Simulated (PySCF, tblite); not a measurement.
**C4H12SeSi: geometry, infrared bands and NMR shifts**

Aim: predict the infrared bands and NMR shifts of C4H12SeSi (`CC(C)(C)[Se][SiH3]`).

The runs use tblite 0.8.0 and PySCF 2.14.0, with density-fitted response routines of our own; the level of theory stands in each step. All values are computed, except where a source is named. Atoms count from 0, in the outputs and in this text.

## 1. The molecule as given

18 atoms, charge 0, multiplicity 1; geometry from: force field or distance geometry start.

Bonds of the start (Å): C0–C1 1.52, C1–C2 1.49, C1–C3 1.53, C1–Se4 1.95, Se4–Si5 2.29, C0–H6 1.10, C0–H7 1.13, C0–H8 1.11, C2–H9 1.13, C2–H10 1.10, C2–H11 1.13, C3–H12 1.10, C3–H13 1.11, C3–H14 1.12, Si5–H15 1.46, Si5–H16 1.47, Si5–H17 1.47.

## 2. Geometry optimisation with GFN2-xTB

What the job is given:

```
{"job": {"kind": "relax", "xc": "GFN2-xTB", "basis": "xTB"}, "charge": 0, "multiplicity": 1}
C     -0.100400    -0.837800     0.973400
C     -0.599700    -0.137000    -0.284600
C     -1.821000    -0.755400    -0.867000
C     -0.968700     1.291400     0.111200
Se     0.928000    -0.163200    -1.490100
Si     2.751600     0.252500    -0.177300
H     -0.910400    -1.173000     1.637800
H      0.493500    -0.056700     1.526700
H      0.629100    -1.632400     0.717400
H     -2.641800    -0.764800    -0.089600
H     -1.676800    -1.738800    -1.339600
H     -2.196400    -0.038200    -1.649400
H     -1.038000     1.852200    -0.827800
H     -0.216800     1.702400     0.813900
H     -1.982800     1.208000     0.585700
H      3.997800    -0.180000    -0.798000
H      2.745700     1.700800     0.087100
H      2.598400    -0.523700     1.058700
```

Launch:

```bash
$ OMP_NUM_THREADS=1 python probes_run.py task.json out
```

This one command runs all jobs of the session in turn.

Standard output:

```text
step      E/eV     max force
  0    -533.21611    1.905
  1    -533.40458    0.996
  2    -533.49188    0.603
  3    -533.53107    0.500
  4    -533.57521    0.520
  5    -533.60140    0.397
  6    -533.62640    0.442
  7    -533.64815    0.414
  8    -533.67207    0.606
  9    -533.69749    0.594
 10    -533.72100    0.353
 11    -533.73959    0.323
 12    -533.75576    0.348
 13    -533.77140    0.421
 14    -533.78426    0.270
 15    -533.79240    0.197
 16    -533.79763    0.166
 17    -533.80173    0.198
 18    -533.80463    0.121
 19    -533.80654    0.097
 20    -533.80831    0.136
 21    -533.81090    0.208
 22    -533.81488    0.220
 23    -533.81976    0.177
 24    -533.82417    0.181
 25    -533.82812    0.193
 26    -533.83183    0.229
 27    -533.83451    0.147
 28    -533.83619    0.078
 29    -533.83733    0.086
 30    -533.83844    0.136
 31    -533.83979    0.135
 32    -533.84126    0.080
 33    -533.84255    0.084
 34    -533.84365    0.091
 35    -533.84466    0.100
 36    -533.84553    0.062
 37    -533.84641    0.063
 38    -533.84748    0.099
 39    -533.84885    0.156
 40    -533.85042    0.152
 41    -533.85170    0.077
 42    -533.85240    0.053
 43    -533.85286    0.056
 44    -533.85338    0.080
 45    -533.85391    0.063
 46    -533.85435    0.059
 47    -533.85471    0.054
 48    -533.85508    0.061
 49    -533.85553    0.072
 50    -533.85604    0.060
 51    -533.85663    0.063
 52    -533.85737    0.070
 53    -533.85829    0.108
 54    -533.85962    0.114
 55    -533.86103    0.089
 56    -533.86196    0.062
 57    -533.86241    0.042
 58    -533.86265    0.042
 59    -533.86287    0.034
 60    -533.86311    0.032
 61    -533.86338    0.042
 62    -533.86366    0.043
 63    -533.86392    0.035
 64    -533.86419    0.048
 65    -533.86446    0.036
 66    -533.86475    0.045
 67    -533.86508    0.042
 68    -533.86543    0.045
 69    -533.86577    0.053
 70    -533.86607    0.043
 71    -533.86625    0.029
 72    -533.86635    0.020
 73    -533.86643    0.020
 74    -533.86652    0.022
 75    -533.86662    0.027
 76    -533.86672    0.024
 77    -533.86682    0.027
 78    -533.86697    0.034
 79    -533.86715    0.034
 80    -533.86730    0.030
 81    -533.86739    0.019
 82    -533.86742    0.012
 83    -533.86745    0.014
 84    -533.86750    0.020
 85    -533.86755    0.023
 86    -533.86761    0.018
 87    -533.86765    0.017
 88    -533.86768    0.015
 89    -533.86772    0.025
 90    -533.86777    0.029
 91    -533.86781    0.024
 92    -533.86784    0.010
 93    -533.86786    0.011
 94    -533.86787    0.014
 95    -533.86789    0.014
 96    -533.86791    0.014
 97    -533.86793    0.009
```

Hardware: 1 thread of Arm Neoverse V1, shared host.

Along the way: (not every step is listed)

```tsv
step	energy from step 0 (eV)	largest force (eV/Å)
0	0.0000	1.9053
1	-0.1885	0.9960
2	-0.2758	0.6029
3	-0.3150	0.4997
4	-0.3591	0.5201
5	-0.3853	0.3973
6	-0.4103	0.4417
7	-0.4320	0.4136
8	-0.4560	0.6058
16	-0.5815	0.1657
24	-0.6081	0.1806
32	-0.6252	0.0797
40	-0.6343	0.1516
48	-0.6390	0.0612
56	-0.6458	0.0618
64	-0.6481	0.0476
72	-0.6502	0.0201
80	-0.6512	0.0298
88	-0.6516	0.0148
92	-0.6517	0.0104
93	-0.6517	0.0112
94	-0.6518	0.0142
95	-0.6518	0.0145
96	-0.6518	0.0145
97	-0.6518	0.0092
```

Close pairs (by a distance rule), those that changed most:

```tsv
bond	before (Å)	after (Å)	change (Å)
C1–Se4	1.946	2.042	+0.096
C2–H9	1.131	1.089	-0.041
C0–H7	1.126	1.089	-0.038
C2–H11	1.126	1.089	-0.037
C1–C2	1.488	1.522	+0.034
C3–H14	1.123	1.090	-0.033
C0–H8	1.109	1.089	-0.020
C3–H13	1.108	1.088	-0.020
```

The final coordinates are the input of the step that follows.

## 3. Harmonic vibrations with GFN2-xTB

What the job is given:

```
{"job": {"kind": "ir", "xc": "GFN2-xTB", "basis": "xTB"}, "charge": 0, "multiplicity": 1}
C     -0.301028    -0.926540     1.104461
C     -0.594003    -0.163438    -0.176264
C     -1.778976    -0.772052    -0.912437
C     -0.829741     1.312402     0.097596
Se     0.996436    -0.351614    -1.442658
Si     2.753704     0.385953    -0.216704
H     -1.185611    -0.924621     1.740835
H      0.517966    -0.467286     1.655198
H     -0.039666    -1.960464     0.886300
H     -2.676471    -0.692016    -0.300521
H     -1.596616    -1.823301    -1.128640
H     -1.952546    -0.252612    -1.853550
H     -1.001966     1.851343    -0.832348
H      0.022638     1.758745     0.606392
H     -1.707808     1.431511     0.732126
H      3.850800     0.395698    -1.172274
H      2.488204     1.726037     0.303977
H      3.025923    -0.521430     0.896855
```

Standard output:

```text
mode    cm-1     km/mol
  1     -17.1      1.34
  2      97.6      0.16
  3     126.0      0.72
  4     203.5      0.03
  5     237.8      0.10
  6     238.5      0.35
  7     261.5      0.70
  8     270.3      0.34
  9     276.7      1.19
 10     377.2     19.30
 11     384.6      0.21
 12     393.5      5.64
 13     495.2      0.42
 14     509.4     40.28
 15     529.8     24.65
 16     761.0    391.02
 17     763.3    472.34
 18     789.5    151.01
 19     837.8      3.54
 20     958.8      0.52
 21     959.1      0.14
 22     963.4      0.05
 23    1026.4      0.01
 24    1027.2      0.69
 25    1155.1    120.83
 26    1236.2      8.58
 27    1239.6     15.25
 28    1401.6     12.71
 29    1401.9     11.51
 30    1421.0      5.37
 31    1476.2      0.21
 32    1481.9      0.07
 33    1483.3      1.96
 34    1492.0      3.26
 35    1493.4      5.87
 36    1501.1      4.22
 37    2259.5    324.84
 38    2268.9    177.41
 39    2331.9    216.77
 40    3000.7      3.54
 41    3003.5     13.76
 42    3011.0    118.05
 43    3016.8      2.24
 44    3020.7     12.83
 45    3023.6      6.43
 46    3025.7     18.08
 47    3026.5     40.15
 48    3028.1     33.50
```

The strongest bands and the atoms that carry them (share of the mass-weighted mode):

```tsv
cm⁻¹	km/mol	atoms
761	391.0	H15 47 %, H16 42 %
763	472.3	H15 42 %, H17 37 %, H16 16 %
790	151.0	H17 51 %, H16 39 %
1155	120.8	C1 29 %, H9 11 %, H14 11 %, H6 10 %
2260	324.8	H16 56 %, H17 40 %
2269	177.4	H17 57 %, H16 41 %
2332	216.8	H15 97 %
3011	118.0	H9 62 %, H6 17 %, H14 12 %
```

## 4. Shielding tensors: PBE0/pcSseg-1

Same as in step 3 but for these lines:

```diff
@@ -1,2 +1,2 @@
-{"job": {"kind": "ir", "xc": "GFN2-xTB", "basis": "xTB"}, "charge": 0, "multiplicity": 1}
+{"job": {"kind": "nmr", "xc": "PBE0", "basis": "pcSseg-1"}, "charge": 0, "multiplicity": 1}
 C     -0.301028    -0.926540     1.104461
```

Method: GIAO PBE0/pcSseg-1 NMR shielding, non-relativistic, gas phase.

Standard output:

```text
coarse grid: 64128 points
cycle   1  E = -2849.7738133957  dE = -7.301e-01  |g| = 7.374e-01  |ddm| = 3.704e+00
cycle   2  E = -2849.7790426840  dE = -5.229e-03  |g| = 4.940e-01  |ddm| = 7.153e-01
cycle   3  E = -2849.8183106570  dE = -3.927e-02  |g| = 1.201e-01  |ddm| = 4.423e-01
cycle   4  E = -2849.8216978805  dE = -3.387e-03  |g| = 4.250e-02  |ddm| = 1.518e-01
cycle   5  E = -2849.8221501918  dE = -4.523e-04  |g| = 1.216e-02  |ddm| = 4.965e-02
cycle   6  E = -2849.8221808205  dE = -3.063e-05  |g| = 9.309e-04  |ddm| = 9.560e-03
cycle   7  E = -2849.8221809418  dE = -1.214e-07  |g| = 3.593e-04  |ddm| = 1.351e-03
final grid: 134296 points
cycle   8  E = -2849.8222053985  dE = -5.279e-08  |g| = 4.605e-04  |ddm| = 2.243e-03
cycle   9  E = -2849.8222053624  dE =  3.614e-08  |g| = 6.029e-04  |ddm| = 1.037e-03
cycle  10  E = -2849.8222054499  dE = -8.751e-08  |g| = 5.475e-05  |ddm| = 6.074e-04
cycle  11  E = -2849.8222054506  dE = -7.240e-10  |g| = 9.805e-06  |ddm| = 5.702e-05
converged SCF energy = -2849.8222054506

GIAO shielding tensors (ppm)
atom      isotropic    diamagn.    paramagn.     s11        s22        s33       span
  0 C      150.110     248.730     -98.620    130.261    139.234    180.835     50.574
  1 C      130.496     244.892    -114.395    111.803    114.301    165.385     53.582
  2 C      152.065     247.375     -95.310    131.651    139.567    184.978     53.328
  3 C      151.524     248.274     -96.750    129.743    142.154    182.674     52.931
  4 Se    1734.497    3002.413   -1267.916   1138.339   1480.813   2584.338   1445.999
  5 Si     418.443     879.987    -461.545    375.936    414.017    465.375     89.439
  6 H       30.407      31.462      -1.056     26.341     27.313     37.566     11.225
  7 H       29.925      32.429      -2.505     25.078     29.757     34.939      9.861
  8 H       29.784      31.594      -1.810     25.756     28.092     35.504      9.748
  9 H       30.477      30.370       0.106     26.528     27.258     37.644     11.116
 10 H       29.988      30.654      -0.666     25.782     28.181     36.002     10.219
 11 H       30.000      30.710      -0.709     25.729     28.260     36.012     10.283
 12 H       29.914      31.373      -1.459     25.978     28.011     35.754      9.776
 13 H       29.693      32.097      -2.403     24.630     29.712     34.738     10.109
 14 H       30.475      31.335      -0.860     26.422     27.353     37.648     11.225
 15 H       27.274      28.631      -1.357     23.217     24.612     33.994     10.776
 16 H       26.960      29.469      -2.509     22.682     25.379     32.820     10.138
 17 H       27.028      29.294      -2.266     22.709     25.091     33.285     10.576
```

It took 43 s on 1 thread of Arm Neoverse V1, shared host; peak memory 0.8 GiB.

Shifts follow as δ = σ(reference) − σ, with reference shieldings (ppm) from runs at the same level and on the same kind of geometry: ¹H TMS 31.72, ¹³C TMS 186.9, ²⁹Si TMS 349.2, ⁷⁷Se Me2Se 1758. The references are single molecules in the gas phase. Atoms listed in one row are averaged.

```tsv
atoms	environment	σ (ppm)	δ (ppm)
C1	fully substituted sp3 carbon bonded to Se	130.5	56.4
C0, C2, C3	methyl carbon	151.2	35.7
H15, H16, H17	hydrogen on a silicon bonded to Se	27.09	4.63
H6, H7, H8, H9, H10 and 4 more	hydrogen on a methyl carbon	30.07	1.64
Se4	selenium bonded to C, Si	1734	24
Si5	silicon bonded to Se, 3 H	418.4	-69.3
```

The run also stored atomic charges by several schemes (e):

```tsv
atoms	Mulliken	IAO	Hirshfeld	ESP fit
C0, C2, C3	-0.13	-0.41	-0.13	-0.57
C1	-0.65	0.00	0.03	0.49
Se4	-0.29	-0.17	-0.06	-0.32
Si5	0.47	0.47	0.26	0.22
```

Mayer bond orders: C0–C1 0.98, C1–C2 1.00, C1–C3 0.98, C1–Se4 0.99, Se4–Si5 0.98.

The fields below are evaluated on a grid from the run's orbitals.

Frontier orbitals at PBE0/pcSseg-1, with the share of their density that lies nearest to each atom:

```tsv
orbital	energy (eV)	lies on
HOMO	-6.42	Se4 80 %
LUMO	0.01	Se4 34 %; C1 22 %; Si5 8 %
```

ELF in a plane through or near 4 of the atoms.

Values, 10 rows by 14 columns:
```
0.00 0.00 0.00 0.00 0.00 0.00 0.00 0.00 0.00 0.00 0.00 0.00 0.00 0.00
0.00 0.00 0.00 0.00 0.00 0.00 0.00 0.03 0.02 0.00 0.00 0.00 0.00 0.00
0.00 0.00 0.00 0.02 0.05 0.00 0.02 0.99 0.99 0.03 0.00 0.00 0.00 0.00
0.00 0.00 0.02 0.62 0.88 0.02 0.03 0.86 0.83 0.01 0.01 0.00 0.00 0.00
0.00 0.00 0.11 0.59 0.66 0.29 0.09 0.76 0.46 0.21 0.68 0.04 0.00 0.00
0.00 0.01 0.17 0.12 0.65 0.57 0.25 0.23 0.72 0.87 1.00 0.48 0.00 0.00
0.00 0.00 0.07 0.97 0.99 0.09 0.03 0.49 0.13 0.11 0.30 0.01 0.00 0.00
0.00 0.00 0.02 0.84 0.86 0.00 0.20 1.00 0.76 0.00 0.00 0.00 0.00 0.00
0.00 0.00 0.00 0.00 0.00 0.00 0.02 0.66 0.12 0.00 0.00 0.00 0.00 0.00
0.00 0.00 0.00 0.00 0.00 0.00 0.00 0.00 0.00 0.00 0.00 0.00 0.00 0.00
```
The map spans 12.8 Å across and 9.5 Å up, centred on the molecule. Atoms in the plane (x, y in Å): C1 (0.6, 0.0), Si5 (-2.8, 0.0), H9 (2.8, -0.1), H12 (0.7, 2.2).

On the surface of density 0.002 e/bohr³ the electrostatic potential runs from -0.98 V near Se4 to 0.99 V near H16.

## 5. Outcome

| quantity | value |
| --- | --- |
| strongest single infrared mode (GFN2-xTB) | 763 cm⁻¹, 472 km/mol |
| zero-point energy (GFN2-xTB) | 90.5 kcal/mol |
| ¹³C shifts against TMS (PBE0/pcSseg-1, means over atoms taken as alike) | 56.4, 35.7 ppm |
| ¹H shifts against TMS (PBE0/pcSseg-1, means over atoms taken as alike) | 4.63, 1.64 ppm |
| ⁷⁷Se shifts against Me2Se (PBE0/pcSseg-1) | 24 ppm |
| ²⁹Si shifts against TMS (PBE0/pcSseg-1) | -69.3 ppm |
| surface potential, least and greatest | -0.98 V and 0.99 V |

In words: Over 97 steps the energy fell by 0.652 eV; of the close pairs, C1–Se4 changed most, 1.946 to 2.042 Å. The lowest mode is slightly imaginary (17i cm⁻¹), a soft motion within the noise of the Hessian, so the minimum is not strictly shown. GFN2-xTB is a fitted tight-binding method: band positions and strengths are rough. Its intensities can rank the bands wrongly. At PBE0/pcSseg-1: The largest span, 1446 ppm, is at Se4, where the paramagnetic term is -1268 ppm. Spin-orbit coupling is left out, which matters for shieldings and couplings at and beside the heavy atoms.
